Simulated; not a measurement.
**2 structures of LiY3: ranking of polymorphs by energy, by script**

All numbers are computed with an electronic-structure code, driven from Python. Level of theory: DFT PBEsol, plane waves, PAW.

### Step 1. The system

LiY3 Fm-3m: Symmetry: Fm-3m, No. 225, cubic system. The conventional cell has a = 7.800 Å, b = 7.800 Å, c = 7.800 Å, α = 90.00°, β = 90.00°, γ = 90.00°. Around Li (site symmetry m-3m) lie 8 Y at 3.38 Å. Around Y (site symmetry -43m) lie 4 Li at 3.38 Å and 4 Y at 3.38 Å. Y (site symmetry m-3m) is surrounded by 8 Y at 3.38 Å.

LiY3 Pm-3m: It takes space group Pm-3m (No. 221, cubic). Conventional cell: a = 4.920 Å, b = 4.920 Å, c = 4.920 Å, α = 90.00°, β = 90.00°, γ = 90.00°. Li (site symmetry m-3m) has 12 Y at 3.48 Å as nearest neighbours. Y (site symmetry 4/mmm) has 4 Li at 3.48 Å and 8 Y at 3.48 Å as nearest neighbours.

liy3_fm_3m.vasp, read by the script:

```text
LiY3
1.0
   0.00000000    3.89985200    3.89985200
   3.89985200    0.00000000    3.89985200
   3.89985200    3.89985200    0.00000000
Li Y
1 3
Direct
   0.00000000    0.00000000    0.00000000
   0.25000000    0.25000000    0.25000000
   0.75000000    0.75000000    0.75000000
   0.50000000    0.50000000    0.50000000
```

The script reads liy3_pm_3m.vasp:

```text
LiY3
1.0
   4.91970700    0.00000000    0.00000000
   0.00000000    4.91970700    0.00000000
   0.00000000    0.00000000    4.91970700
Li Y
1 3
Direct
   0.00000000    0.00000000    0.00000000
   0.50000000    0.50000000    0.00000000
   0.50000000    0.00000000    0.50000000
   0.00000000    0.50000000    0.50000000
```

### Step 2. The code

The input, polymorphs_liy3.py:

```python
"""Polymorphs of LiY3, at the given cells."""

import csv

import dft as az
from ase.io import read
import numpy as np
import spglib


def compute(name, crystal):
    calc = (
        crystal.calculation()
        .functional("pbesol")
        .basis(520)
        .kpoints(spacing=0.27)
        .occupations("fermi_dirac", width=0.1)
        .stress()
        .band_table()
    )
    return calc.run()


def pressure_gpa(outcome):
    return float(np.trace(outcome.report["stress_gpa"]) / 3)


def space_group(outcome):
    sites = outcome.report["lattice"]["sites"]
    kinds = sorted({site["symbol"] for site in sites})
    cell = (outcome.lattice.cell_ang, [site["position_frac"] for site in sites], [kinds.index(site["symbol"]) for site in sites])
    return spglib.get_spacegroup(cell, symprec=0.01)


def volume_per_atom(outcome):
    return abs(np.linalg.det(outcome.lattice.cell_ang)) / len(outcome.lattice.sites)

phases = {}
atoms = read("liy3_fm_3m.vasp", format="vasp")
fm_3m = az.Crystal.from_ase(atoms)
phases["Fm-3m"] = fm_3m
atoms = read("liy3_pm_3m.vasp", format="vasp")
pm_3m = az.Crystal.from_ase(atoms)
phases["Pm-3m"] = pm_3m

done = {}
for name, crystal in phases.items():
    done[name] = compute(name, crystal)
    print(f"{name}: {done[name].report['energy_sigma0_ev']:.4f} eV, {len(done[name].lattice.sites)} atoms")

energy = {name: o.report["energy_sigma0_ev"] / len(o.lattice.sites) for name, o in done.items()}
lowest = min(energy.values())
rows = [(name, len(o.lattice.sites), 1000 * (energy[name] - lowest), pressure_gpa(o), space_group(o), volume_per_atom(o)) for name, o in done.items()]
rows.sort(key=lambda row: row[2])
with open("polymorphs.csv", "w", newline="") as handle:
    writer = csv.writer(handle)
    writer.writerow(["phase", "atoms", "dE (meV/atom)", "P (GPa)", "space group", "V (A^3/atom)"])
    writer.writerows([round(v, 4) if isinstance(v, float) else v for v in row] for row in rows)
print(open("polymorphs.csv").read())
print("order:", " < ".join(row[0] for row in rows))
```

### Step 3. The input behind the calls

The engine receives this input (first run):

```yaml
crystal:
  lattice:
    - [0.0, 3.899852, 3.899852]
    - [3.899852, 0.0, 3.899852]
    - [3.899852, 3.899852, 0.0]
  atoms:
    - { symbol: Li, position: [0.0, 0.0, 0.0] }
    - { symbol: "Y", position: [0.25, 0.25, 0.25] }
    - { symbol: "Y", position: [0.7500000000000001, 0.7500000000000001, 0.7500000000000001] }
    - { symbol: "Y", position: [0.5, 0.5, 0.5] }
basis:
  ecutwfc: 520.0
kpoints:
  mp_grid:
    kspacing: 0.27
hamiltonian:
  xc: pbesol
scf:
  occupations:
    method: fermi_dirac
    width: 0.1
output:
  stress: true
  eigenvalues: true
```

### Step 4. The run

On the command line:

```
$ python polymorphs_liy3.py
```

Q: Estimate wall time and peak memory on 1 thread of Arm Neoverse N1, shared host.

About 10 s, with a peak of 0.51 GiB.
